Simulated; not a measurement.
# C3H7BGe: ring puckering

How does the energy of C3H7BGe, SMILES [BH]1C=C[CH2][GeH2]1 change over two coordinates at once? A grid of runs gives the map.

Method: RKS PBE0-D4/def2-SVP; program: unnamed code.

## 1. Where the work starts

SMILES `[BH]1C=C[CH2][GeH2]1`, 12 atoms, charge 0, spin multiplicity 1.

Atoms are counted from 1 here; the program's logs count them from 0.

Bond lengths: B1–C2 1.539 Å, B1–Ge5 2.066 Å, B1–H6 1.214 Å, C2–C3 1.376 Å, C2–H7 1.104 Å, C3–C4 1.498 Å, C3–H8 1.109 Å, C4–Ge5 2.004 Å, C4–H9 1.112 Å, C4–H10 1.112 Å, Ge5–H11 1.555 Å, Ge5–H12 1.555 Å. Angles: C2–B1–Ge5 104.0°, C2–B1–H6 125.1°, Ge5–B1–H6 131.0°, B1–C2–C3 117.7°, B1–C2–H7 124.4°, C3–C2–H7 117.9°, C2–C3–C4 122.7°, C2–C3–H8 119.9°, C4–C3–H8 117.4°, C3–C4–Ge5 104.7°, C3–C4–H9 110.4°, C3–C4–H10 110.3°, Ge5–C4–H9 113.3°, Ge5–C4–H10 113.3°, H9–C4–H10 105.0°, B1–Ge5–C4 91.0°, B1–Ge5–H11 118.6°, B1–Ge5–H12 118.4° and more.

Coordinates:

```xyz
12

B    -1.1479    0.5635    1.0046
C     0.2984    0.3208    1.4715
C     1.1960   -0.1625    0.5480
C     0.8177   -0.4539   -0.8724
Ge   -1.1264    0.0187   -0.9881
H    -2.0458    0.9827    1.7055
H     0.6629    0.5080    2.4971
H     2.2477   -0.3516    0.8457
H     1.4546    0.1326   -1.5708
H     1.0267   -1.5188   -1.1169
H    -1.9579   -1.2187   -1.4310
H    -1.3491    1.1242   -2.0592
```

This geometry comes from a loose relaxation at PBE in a small basis, which is not shown.

## 2. Geometry optimisation

Input file input.yaml:

```yaml
crystal:
  periodic: [false, false, false]
  atoms:
    - { symbol: B, position_ang: [-1.147938, 0.563475, 1.004569] }
    - { symbol: C, position_ang: [0.298435, 0.320794, 1.471511] }
    - { symbol: C, position_ang: [1.195961, -0.162502, 0.547991] }
    - { symbol: C, position_ang: [0.817664, -0.453877, -0.872351] }
    - { symbol: Ge, position_ang: [-1.12645, 0.018666, -0.988057] }
    - { symbol: H, position_ang: [-2.045847, 0.982686, 1.705456] }
    - { symbol: H, position_ang: [0.662942, 0.508036, 2.497149] }
    - { symbol: H, position_ang: [2.247716, -0.351649, 0.845692] }
    - { symbol: H, position_ang: [1.454634, 0.13258, -1.570786] }
    - { symbol: H, position_ang: [1.026732, -1.51875, -1.11693] }
    - { symbol: H, position_ang: [-1.957857, -1.218653, -1.431003] }
    - { symbol: H, position_ang: [-1.349093, 1.124193, -2.059242] }
basis:
  gaussian: { orbitals: def2-SVP }
hamiltonian:
  xc: pbe0
  dispersion: d4
output:
  forces: true
relax:
  f_tol: 0.003
  max_steps: 120
```

Run with:

```
$ dft run input.yaml --threads 1 --pin off --max-ram 2560MiB --backend cpu --events-out ev --progress --plain --runs-dir out
```

Log:

```text
Warning: RAYON_NUM_THREADS=1 ignored (pool sized by the plan → 1); use --threads N
The last accepted step is kept in <dir> (removed where the run ends without a failure and the disk answers)
Engine: dft, aarch64-unknown-linux-gnu
Functional definition: PBE0
  parameter a = 0.25
  parameter kappa = 0.804
  parameter beta = 0.06672455060314922
  exchange = (1 - a)*pbe_x(kappa = kappa, mu = beta*pi^2/3) + a*exact_x
  correlation = pbe_c(beta = beta)
1387 factors; integrals over basis functions are off by at most 4.4e-4 eV
mean field evaluation 1: about -60390.8860 eV, gradient 4.7e1 eV
mean field evaluation 2: about -60387.7257 eV, gradient 5.8e1 eV
mean field evaluation 4: about -60396.5879 eV, gradient 3.8e0 eV
mean field evaluation 8: about -60396.6552 eV, gradient 4.8e-2 eV
mean field -60396.65516396 eV, -2219.5361389525 hartree, gradient 5.7e-5 eV, S^2 0.000000; 0 other end points of the search recorded, 0 dependent functions left out
the calculation of the forces begins
reference -60396.65519395 eV, -2219.5361400542 hartree; 31, 31 occupied and 92, 92 virtual orbitals, 1387 factors
relax step   1: F+E_penalty+E_count = -60396.89273503 eV  Δ(F+E_penalty+E_count) = +0.000e0 eV  max|allowed force component| = 4.159e-1 eV/Å  Δτ_max = 0.0000 Å  (25 SCF iters, accepted)
these checks for a lower state are left out or cut short: starts, cluster_reference, orbital_swaps, neighbouring_geometries, increment
1387 factors; integrals over basis functions are off by at most 4.2e-4 eV
mean field evaluation 16: about -60396.6401 eV, gradient 1.2e0 eV
mean field -60396.66968136 eV, -2219.5366724571 hartree, gradient 2.3e-5 eV, S^2 0.000000; 0 other end points of the search recorded, 0 dependent functions left out
the calculation of the forces begins
reference -60396.66971126 eV, -2219.5366735558 hartree; 31, 31 occupied and 92, 92 virtual orbitals, 1387 factors
relax step   2: F+E_penalty+E_count = -60396.90797576 eV  Δ(F+E_penalty+E_count) = -1.524e-2 eV  max|allowed force component| = 1.280e-1 eV/Å  Δτ_max = 0.0161 Å  (30 SCF iters, accepted)
these checks for a lower state are left out or cut short: starts, cluster_reference, orbital_swaps, neighbouring_geometries, increment
1387 factors; integrals over basis functions are off by at most 4.2e-4 eV
mean field -60396.67033539 eV, -2219.5366964919 hartree, gradient 2.5e-5 eV, S^2 0.000000; 0 other end points of the search recorded, 0 dependent functions left out
the calculation of the forces begins
reference -60396.67036527 eV, -2219.5366975901 hartree; 31, 31 occupied and 92, 92 virtual orbitals, 1387 factors
relax step   3: F+E_penalty+E_count = -60396.90880434 eV  Δ(F+E_penalty+E_count) = -8.286e-4 eV  max|allowed force component| = 1.824e-2 eV/Å  Δτ_max = 0.0048 Å  (25 SCF iters, accepted)
these checks for a lower state are left out or cut short: starts, cluster_reference, orbital_swaps, neighbouring_geometries, increment
1387 factors; integrals over basis functions are off by at most 4.2e-4 eV
mean field evaluation 32: about -60396.6703 eV, gradient 1.6e-4 eV
mean field -60396.67031648 eV, -2219.5366957970 hartree, gradient 1.3e-5 eV, S^2 0.000000; 0 other end points of the search recorded, 0 dependent functions left out
the calculation of the forces begins
reference -60396.67034636 eV, -2219.5366968951 hartree; 31, 31 occupied and 92, 92 virtual orbitals, 1387 factors
relax step   4: F+E_penalty+E_count = -60396.90878730 eV  Δ(F+E_penalty+E_count) = +1.704e-5 eV  max|allowed force component| = 2.122e-2 eV/Å  Δτ_max = 0.0055 Å  (24 SCF iters, rejected (line search))
these checks for a lower state are left out or cut short: starts, cluster_reference, orbital_swaps, neighbouring_geometries, increment
1387 factors; integrals over basis functions are off by at most 4.2e-4 eV
mean field -60396.67037242 eV, -2219.5366978530 hartree, gradient 6.3e-5 eV, S^2 0.000000; 0 other end points of the search recorded, 0 dependent functions left out
the calculation of the forces begins
reference -60396.67040231 eV, -2219.5366989512 hartree; 31, 31 occupied and 92, 92 virtual orbitals, 1387 factors
relax step   5: F+E_penalty+E_count = -60396.90883618 eV  Δ(F+E_penalty+E_count) = -3.183e-5 eV  max|allowed force component| = 7.810e-3 eV/Å  Δτ_max = 0.0028 Å  (20 SCF iters, accepted)
these checks for a lower state are left out or cut short: starts, cluster_reference, orbital_swaps, neighbouring_geometries, increment
1387 factors; integrals over basis functions are off by at most 4.2e-4 eV
mean field -60396.67037926 eV, -2219.5366981042 hartree, gradient 2.7e-5 eV, S^2 0.000000; 0 other end points of the search recorded, 0 dependent functions left out
the calculation of the forces begins
reference -60396.67040914 eV, -2219.5366992024 hartree; 31, 31 occupied and 92, 92 virtual orbitals, 1387 factors
relax step   6: F+E_penalty+E_count = -60396.90884052 eV  Δ(F+E_penalty+E_count) = -4.342e-6 eV  max|allowed force component| = 9.494e-4 eV/Å  Δτ_max = 0.0013 Å  (20 SCF iters, accepted)
1387 factors; integrals over basis functions are off by at most 4.2e-4 eV
mean field -60396.67037926 eV, -2219.5366981042 hartree, gradient 2.7e-5 eV, S^2 0.000000; 1 other end points of the search recorded, 0 dependent functions left out
the calculation of the forces begins
reference -60396.67040914 eV, -2219.5366992024 hartree; 31, 31 occupied and 92, 92 virtual orbitals, 1387 factors
Total energy: -60396.90887040 eV, -2219.5454624921 hartree
Atom 0 at    -1.142298     0.560496     0.995121 Å, force    -0.000186     0.000077    -0.000523 eV/Å
Atom 1 at     0.300042     0.317263     1.464465 Å, force    -0.000125    -0.000206     0.000343 eV/Å
Atom 2 at     1.187298    -0.160763     0.547122 Å, force    -0.000170     0.000872     0.000949 eV/Å
Atom 3 at     0.812729    -0.450960    -0.870299 Å, force    -0.000905    -0.000121     0.000307 eV/Å
Atom 4 at    -1.114912     0.015594    -0.990540 Å, force    -0.000150     0.000126     0.000293 eV/Å
Atom 5 at    -2.032050     0.978364     1.694359 Å, force     0.000481    -0.000005    -0.000090 eV/Å
Atom 6 at     0.660070     0.502035     2.483255 Å, force     0.000172    -0.000092     0.000011 eV/Å
Atom 7 at     2.231135    -0.348603     0.841867 Å, force    -0.000171    -0.000377    -0.000353 eV/Å
Atom 8 at     1.445556     0.134384    -1.559704 Å, force     0.000521     0.000126    -0.000606 eV/Å
Atom 9 at     1.018467    -1.508626    -1.110095 Å, force     0.000523    -0.000267    -0.000232 eV/Å
Atom 10 at    -1.946653    -1.211964    -1.415954 Å, force     0.000151    -0.000001    -0.000140 eV/Å
Atom 11 at    -1.342484     1.117779    -2.045599 Å, force    -0.000142    -0.000134     0.000041 eV/Å
Dipole moment:     0.342562    -0.087036     0.005868 e Å
```

It took 53 s on 1 thread of Arm Neoverse V2, shared host; peak memory 0.32 GiB.

Along the way:

```
step  energy from step 1 (eV)  largest force component (eV/Å)
   1                   0.0000                          0.4159
   2                  -0.0152                          0.1280
   3                  -0.0161                          0.0182
   4                  -0.0161                          0.0212
   5                  -0.0161                          0.0078
   6                  -0.0161                          0.0009
```

Close pairs (by a distance rule), those that changed most:

```
   bond  before (Å)  after (Å)  change (Å)
 C4–Ge5       2.004      1.987      -0.017
Ge5–H12       1.555      1.543      -0.013
  C2–C3       1.376      1.363      -0.013
Ge5–H11       1.555      1.543      -0.013
  C4–H9       1.112      1.104      -0.009
 C4–H10       1.112      1.104      -0.009
  C3–H8       1.109      1.101      -0.009
  C2–H7       1.104      1.096      -0.008
```

## 3. Plan of the scan

- ring dihedral B1–C2–C3–C4: 7 values from −45 to 45 °
- ring dihedral C3–C4–Ge5–B1: 7 values from −45 to 45 °

Energies count from the relaxed molecule at the same level. Points are written as (first, second).

Of the runs on the grid, 3 are shown in the steps below; the others differ only in the two coordinates.

## 4. Point (0°, 0°)

Input file input.yaml:

```yaml
crystal:
  periodic: [false, false, false]
  atoms:
    - { symbol: B, position_ang: [-1.142007, 0.561626, 0.994815] }
    - { symbol: C, position_ang: [0.299931, 0.316831, 1.464583] }
    - { symbol: C, position_ang: [1.187072, -0.16164, 0.54736] }
    - { symbol: C, position_ang: [0.812887, -0.450351, -0.870465] }
    - { symbol: Ge, position_ang: [-1.115047, 0.015072, -0.990398] }
    - { symbol: H, position_ang: [-2.032049, 0.978364, 1.694358] }
    - { symbol: H, position_ang: [0.66007, 0.502035, 2.483255] }
    - { symbol: H, position_ang: [2.231133, -0.348603, 0.841867] }
    - { symbol: H, position_ang: [1.445852, 0.134658, -1.560026] }
    - { symbol: H, position_ang: [1.018371, -1.50813, -1.109982] }
    - { symbol: H, position_ang: [-1.946894, -1.212321, -1.416077] }
    - { symbol: H, position_ang: [-1.342418, 1.117458, -2.045291] }
basis:
  gaussian: { orbitals: def2-SVP }
hamiltonian:
  xc: pbe0
  dispersion: d4
output:
  forces: true
relax:
  f_tol: 0.02
  max_steps: 50
  escape_saddle: false
  constraints: [{ sites: [0, 1, 2, 3] }, { sites: [2, 3, 4, 0] }]
scf:
  lower_state_search: "off"
```

Run with:

```
$ dft run input.yaml --threads 1 --pin off --max-ram 2560MiB --backend cpu --events-out ev --progress --plain --runs-dir out
```

Log (excerpt; [...] marks lines left out):

```text
Warning: RAYON_NUM_THREADS=1 ignored (pool sized by the plan → 1); use --threads N
[...]
Functional definition: PBE0
[...]
1387 factors; integrals over basis functions are off by at most 4.1e-4 eV
[...]
mean field -60396.67035155 eV, -2219.5366970858 hartree, gradient 5.4e-6 eV, S^2 0.000000; 0 other end points of the search recorded, 0 dependent functions left out
[...]
reference -60396.67038142 eV, -2219.5366981838 hartree; 31, 31 occupied and 92, 92 virtual orbitals, 1387 factors
relax step   1: F+E_penalty+E_count = -60396.90881281 eV  Δ(F+E_penalty+E_count) = +0.000e0 eV  max|allowed force component| = 5.017e-3 eV/Å  Δτ_max = 0.0000 Å  (15 SCF iters, accepted)
Total energy: -60396.90884269 eV, -2219.5454614737 hartree
Atom 0 at    -1.142007     0.561626     0.994815 Å, force    -0.003828    -0.014078     0.003325 eV/Å
[...]
Atom 3 at     0.812887    -0.450351    -0.870465 Å, force    -0.004571    -0.014314     0.004202 eV/Å
Atom 4 at    -1.115047     0.015072    -0.990398 Å, force     0.002115     0.008948    -0.002120 eV/Å
Atom 5 at    -2.032049     0.978364     1.694358 Å, force     0.001632     0.004490    -0.001303 eV/Å
Atom 6 at     0.660070     0.502035     2.483255 Å, force    -0.000464    -0.002560     0.000671 eV/Å
Atom 7 at     2.231133    -0.348603     0.841867 Å, force    -0.001346    -0.005017     0.000913 eV/Å
Atom 8 at     1.445852     0.134658    -1.560026 Å, force     0.000163     0.001623     0.002793 eV/Å
Atom 9 at     1.018371    -1.508130    -1.109982 Å, force     0.001086    -0.000962    -0.003876 eV/Å
Atom 10 at    -1.946894    -1.212321    -1.416077 Å, force     0.001130     0.000046     0.001458 eV/Å
Atom 11 at    -1.342418     1.117458    -2.045291 Å, force    -0.001175    -0.000411    -0.001501 eV/Å
Dipole moment:     0.342557    -0.087054     0.005872 e Å
Checks for a lower state left out: stability, starts, cluster_reference, orbital_swaps, neighbouring_geometries, increment
```

It took 7 s on 1 thread of Arm Neoverse V2, shared host; peak memory 0.27 GiB.

That is 0 kJ/mol from the zero.

(Continued in part 2 of 2.)
